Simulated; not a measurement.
# CH4BClS: molecular dynamics, part 2 of 2

Aim: follow the molecule's vibrations and see whether its bonds hold. The start is relaxed first. Runs: 250 steps of 1 fs under a Nosé-Hoover thermostat at 1000 K; 40 steps of 4 fs under a Nosé-Hoover thermostat at 500 K. SMILES of the start: CB(S)Cl.

RKS r2SCANh/6-31G. The steps go on from the part before.

## 7. Frames and traces

The trajectory, every 13 steps (energies from step 0):

| time (fs) | T (K) | potential energy change (meV/atom) | conserved energy change (meV/atom) |
| --- | --- | --- | --- |
| 0.0 | 1000 | 0.0 | 0.00 |
| 13.0 | 408 | 60.3 | 2.91 |
| 26.0 | 524 | 46.6 | 0.31 |
| 39.0 | 578 | 42.9 | 1.66 |
| 52.0 | 459 | 55.5 | 2.34 |
| 65.0 | 642 | 36.2 | 0.47 |
| 78.0 | 641 | 38.7 | 2.29 |
| 91.0 | 660 | 36.2 | 0.93 |
| 104.0 | 445 | 58.3 | 1.58 |
| 117.0 | 388 | 65.3 | 2.35 |
| 130.0 | 756 | 29.2 | 0.93 |
| 143.0 | 709 | 35.8 | 1.72 |
| 156.0 | 602 | 46.7 | 1.31 |
| 169.0 | 625 | 46.0 | 1.53 |
| 182.0 | 506 | 60.1 | 2.54 |
| 195.0 | 650 | 46.4 | 1.34 |
| 208.0 | 762 | 37.9 | 1.64 |
| 221.0 | 864 | 29.9 | 1.61 |
| 234.0 | 708 | 46.4 | 1.04 |
| 247.0 | 532 | 67.3 | 2.77 |
| 250.0 | 840 | 35.8 | 0.69 |

time (fs), T (K) and a bar:
```
      0.0       1000 ##############################
     11.0        717 ############
     22.0        549 #
     33.0        645 #######
     43.0        802 #################
     54.0        712 ############
     65.0        642 #######
     76.0        748 ##############
     87.0        845 ####################
     98.0        644 #######
    109.0        527 
    120.0        734 #############
    130.0        756 ###############
    141.0        765 ###############
    152.0        571 ###
    163.0        720 ############
    174.0        702 ###########
    185.0        829 ###################
    196.0        747 ##############
    207.0        798 #################
    217.0        730 #############
    228.0        706 ###########
    239.0        664 #########
    250.0        840 ####################
```

Maxima of the velocity power spectrum (cm⁻¹, relative height; resolution about 270 cm⁻¹): 170 (100), 2940 (32), 3200 (27).

## 8. Frames from the trajectory

Extended XYZ, with forces in eV/Å:

```xyz
8
time_fs=31.0 T=415 dE=0.4699
C    -0.058    1.002    0.027    1.594    1.413    0.453
B    -0.178   -0.482   -0.470    0.029    0.000    0.936
S     0.421   -2.037    0.380    1.170    0.611    0.253
Cl   -1.282   -0.982   -1.761   -0.747    0.174   -0.980
H    -0.130    0.969    1.164    0.069    0.278   -1.240
H     0.981    1.526   -0.209   -1.778   -1.278    0.470
H    -0.803    1.752   -0.373    0.479   -1.112    0.324
H     1.570   -1.579    1.066   -0.817   -0.087   -0.217
8
time_fs=62.0 T=315 dE=0.5593
C     0.025    0.924    0.028    0.170    0.439    0.678
B    -0.346   -0.577   -0.333    0.253    0.973   -0.312
S     0.529   -1.997    0.377   -0.353   -1.099   -0.221
Cl   -1.343   -0.954   -1.808   -0.027    0.092    0.138
H    -0.640    1.490    0.792    1.010   -1.143   -1.032
H     1.131    0.868    0.459   -2.231    0.756   -1.123
H    -0.116    1.507   -0.946    0.794   -0.453    1.296
H     0.729   -1.517    1.617    0.384    0.435    0.577
8
time_fs=94.0 T=355 dE=0.5382
C    -0.051    0.848    0.030    1.171    1.442    0.873
B    -0.166   -0.645   -0.470   -1.371    1.003    0.447
S     0.565   -2.022    0.461    0.752    0.096   -0.136
Cl   -1.417   -0.893   -1.833    0.852   -0.271    0.614
H    -1.078    1.358   -0.024    1.676   -0.423   -0.175
H     0.426    1.099    1.084   -1.231   -1.114   -1.711
H     0.744    1.355   -0.617   -1.376   -0.134    0.150
H     1.467   -1.159    1.109   -0.471   -0.599   -0.063
8
time_fs=125.0 T=700 dE=0.2745
C    -0.080    0.942   -0.033    0.191    0.167    0.330
B    -0.244   -0.587   -0.409   -0.469    0.731   -0.233
S     0.561   -2.053    0.404    0.085    0.888   -0.190
Cl   -1.379   -0.916   -1.770   -0.205   -0.464   -0.190
H    -0.505    1.722   -0.718   -0.449   -1.092    0.500
H    -0.446    1.107    1.028    0.631    0.071   -1.094
H     0.983    1.185   -0.139    0.372   -0.026    0.770
H     1.486   -1.276    1.083   -0.155   -0.274    0.106
8
time_fs=156.0 T=602 dE=0.3736
C     0.056    0.974    0.039   -1.865   -1.391   -0.406
B    -0.287   -0.502   -0.340    0.022    0.434   -0.844
S     0.526   -1.971    0.281    0.070   -1.502    0.161
Cl   -1.370   -1.014   -1.726   -0.114    0.620   -0.090
H     0.276    1.562   -0.831    0.434    0.409   -0.463
H    -0.803    1.417    0.516   -0.653    0.463    0.175
H     0.803    0.938    0.769    1.663    0.420    0.949
H     0.910   -1.655    1.532    0.442    0.545    0.518
8
time_fs=188.0 T=725 dE=0.3123
C    -0.002    0.942    0.039   -0.117   -0.919   -1.742
B    -0.205   -0.532   -0.401   -0.262    0.100   -0.804
S     0.558   -1.999    0.332    1.107   -0.343    0.368
Cl   -1.421   -0.976   -1.738    0.316    0.301    0.558
H     0.928    1.426   -0.179    0.830    0.063   -0.484
H    -0.787    1.530   -0.366   -0.767    0.811   -0.535
H    -0.093    0.969    1.064   -0.240    0.126    2.818
H     1.708   -1.437    0.934   -0.867   -0.139   -0.178
8
time_fs=219.0 T=769 dE=0.3113
C    -0.050    0.867   -0.050   -0.532   -1.285   -0.174
B    -0.262   -0.623   -0.443    0.323   -0.241    0.505
S     0.677   -2.044    0.383   -1.014    0.591   -0.984
Cl   -1.477   -0.886   -1.738   -0.112   -0.545   -0.206
H     0.718    1.059    0.629    1.976    0.244    0.807
H     0.022    1.440   -0.939    0.388    0.841   -0.979
H    -0.879    1.265    0.476   -1.610    0.260    0.411
H     1.254   -1.128    1.183    0.580    0.135    0.620
8
time_fs=250.0 T=840 dE=0.2864
C    -0.013    0.899   -0.023    0.410   -0.171   -0.330
B    -0.321   -0.573   -0.427    1.201   -0.456    0.677
S     0.689   -2.022    0.332   -0.833    0.951   -0.119
Cl   -1.495   -0.925   -1.716   -0.215   -0.301   -0.292
H     0.109    0.983    1.059   -0.942    0.367    0.326
H     1.040    1.121   -0.274   -0.215    0.033   -0.724
H    -0.699    1.613   -0.534    0.558   -0.219    0.858
H     1.112   -1.300    1.445    0.036   -0.204   -0.395
```

On run 1: Against a set 1000 K the second half averages 653 K with a spread of 134 K; 46 meV/atom has gone into potential energy, and a thermostat that acts over some 300 fs has not made it up in 250 fs. The conserved energy strays from its start by at most 3.01 meV/atom, 5.1 % of the mean kinetic energy, which is poor: the step of 1 fs is too long for the fastest motion. The bonds all hold.

## 9. Run 2

40 steps of 4 fs under a Nosé-Hoover thermostat at 500 K, starting from the last frame of an earlier run, with new velocities.

File input.yaml:

```yaml
crystal:
  periodic: [false, false, false]
  atoms:
    - { symbol: C, position_ang: [-0.013263, 0.899181, -0.023153] }
    - { symbol: B, position_ang: [-0.320816, -0.57278, -0.426693] }
    - { symbol: S, position_ang: [0.688753, -2.022124, 0.331905] }
    - { symbol: Cl, position_ang: [-1.494592, -0.925316, -1.715685] }
    - { symbol: H, position_ang: [0.109038, 0.982562, 1.058784] }
    - { symbol: H, position_ang: [1.040122, 1.120698, -0.274187] }
    - { symbol: H, position_ang: [-0.699362, 1.612552, -0.534086] }
    - { symbol: H, position_ang: [1.112143, -1.300069, 1.444873] }
basis:
  gaussian: { orbitals: "6-31G" }
hamiltonian:
  xc: r2scanh
md:
  timestep: 4.0
  n_steps: 40
  ensemble: nvt_nose_hoover
  temperature: 500.0
  initial_velocities: maxwell_boltzmann
  seed: 16148
  nose_hoover: { tau: 100.0, chain_length: 5 }
scf:
  lower_state_search: "off"
```

Launch:

```bash
> dft run input.yaml --threads 1 --pin off --max-ram 2048MiB --backend cpu --events-out ev --progress --plain --runs-dir out
```

Output, shortened:

```text
Warning: RAYON_NUM_THREADS=1 ignored (pool sized by the plan → 1); use --threads N
[...]
Functional definition: r2SCANh
[...]
705 factors; integrals over basis functions are off by at most 1.5e-4 eV
[...]
mean field -25133.05768247 eV, -923.6228340325 hartree, gradient 7.9e-6 eV, S^2 0.000000; 0 other end points of the search recorded, 0 dependent functions left out
[...]
reference -25133.05768925 eV, -923.6228342815 hartree; 24, 24 occupied and 28, 28 virtual orbitals, 705 factors
md step     0: t =     0.00 fs  T =   500.0 K  F+E_penalty+E_count = -25133.05768247 eV  E_kin = 0.387780 eV  conserved = -25132.66990248 eV  (12 SCF iters)
[...]
md step    10: t =    40.00 fs  T = 25236.9 K  F+E_penalty+E_count = -25110.16288651 eV  E_kin = 19.572728 eV  conserved = -24913.59104814 eV  (26 SCF iters)
[...]
Total energy: -25111.14943430 eV, -922.8177207621 hartree
Atom 0 at     1.067494    -0.725716    -0.427025 Å, force     0.588062     1.339029    -0.396246 eV/Å
Atom 1 at    -0.312052    -1.187132    -0.933080 Å, force    -0.782865     0.131347    -0.652253 eV/Å
Atom 2 at     0.460762    -2.358169     0.161791 Å, force    -0.225916    -1.513218     0.763098 eV/Å
Atom 3 at    -1.759943    -0.997027    -1.932302 Å, force     0.420723     0.042847     0.285390 eV/Å
Atom 4 at   -22.733833    13.422237    23.789292 Å, force     0.000316    -0.000097    -0.000513 eV/Å
Atom 5 at    22.192568    12.172470    -4.569514 Å, force    -0.001089    -0.000413     0.001460 eV/Å
Atom 6 at    -5.017992     8.169433    -5.042266 Å, force    -0.000319     0.000094     0.000522 eV/Å
Atom 7 at    10.732681     7.811851    10.789570 Å, force     0.001087     0.000411    -0.001458 eV/Å
Dipole moment:    -0.204921    -0.250714     0.020522 e Å
Checks for a lower state left out: stability, starts, cluster_reference, orbital_swaps, neighbouring_geometries, increment
```

It took 64 s on 1 thread of Intel Xeon 6975P-C (Granite Rapids), shared host; peak memory 0.13 GiB.

## 10. Frames and traces

One step in 3; energies are changes from step 0:

| time (fs) | T (K) | potential energy change (meV/atom) | conserved energy change (meV/atom) |
| --- | --- | --- | --- |
| 0.0 | 500 | 0.0 | 0.00 |
| 12.0 | 9751 | 1106.0 | 2019.06 |
| 24.0 | 160429 | 3183.3 | 27508.55 |
| 36.0 | 35152 | 2936.8 | 27385.45 |
| 48.0 | 14465 | 2734.4 | 27374.32 |
| 60.0 | 6590 | 2807.0 | 27378.64 |
| 72.0 | 3916 | 2802.0 | 27377.69 |
| 84.0 | 2875 | 2760.3 | 27376.57 |
| 96.0 | 2104 | 2744.2 | 27375.93 |
| 108.0 | 1214 | 2781.2 | 27379.16 |
| 120.0 | 1232 | 2741.8 | 27375.30 |
| 132.0 | 889 | 2750.5 | 27375.63 |
| 144.0 | 692 | 2753.0 | 27375.41 |
| 156.0 | 654 | 2744.9 | 27375.29 |
| 160.0 | 679 | 2738.5 | 27375.06 |

time (fs), T (K) and a bar:
```
      0.0        500 
      8.0       2820 #
     12.0       9751 ###
     20.0      73897 ##########################
     28.0      86603 ##############################
     36.0      35152 ############
     40.0      25237 #########
     48.0      14465 #####
     56.0       8406 ###
     64.0       5333 ##
     68.0       4506 #
     76.0       3466 #
     84.0       2875 #
     92.0       2336 #
     96.0       2104 #
    104.0       1494 
    112.0       1277 
    120.0       1232 
    124.0       1108 
    132.0        889 
    140.0        752 
    148.0        632 
    152.0        619 
    160.0        679
```

Bonds that form or break, judged by distance (formed within 1.15 times the sum of covalent radii and held on average over 12 fs, broken when stretched by half; pairs already stretched at the start don't count as bonds):

| time (fs) | bond | event |
| --- | --- | --- |
| 12.0 | C1–H7 | breaks |
| 20.0 | S3–H8 | breaks |
| 24.0 | C1–H5 | breaks |
| 24.0 | C1–H6 | breaks |
| 44.0 | C1–S3 | forms |

Reading of run 2. The run blows up, reaching 160429 K, so it describes no real motion.

## 11. What came out

What follows sums up all 2 parts.

```
                                     quantity                                      value
                      relaxation of the start                   15 moves, 0.719 eV lower
                                run 1: length                          250 steps of 1 fs
      run 1: temperature, first and last step                             1000 and 840 K
              run 1: temperature, second half              mean 653 K, from 307 to 947 K
         run 1: potential energy, second half    +46 meV/atom from this run's first step
run 1: largest change of the conserved energy                              3.01 meV/atom
                run 1: bonds formed or broken                                          0
                                run 2: length                           40 steps of 4 fs
      run 2: temperature, first and last step                              500 and 679 K
              run 2: temperature, second half            mean 1393 K, from 619 to 3142 K
         run 2: potential energy, second half  +2753 meV/atom from this run's first step
run 2: largest change of the conserved energy                          27508.55 meV/atom
                run 2: bonds formed or broken                                          5
```

Mean temperatures of the second halves: 653 K, none that means anything (unstable run). Bonds changed in run 2 (an artefact of the unstable or too long step). Averages from a run of 160 fs with 8 atoms are rough. The nuclei move classically, without zero-point motion, which matters most for hydrogen. In so small a basis the energies are only a sketch.
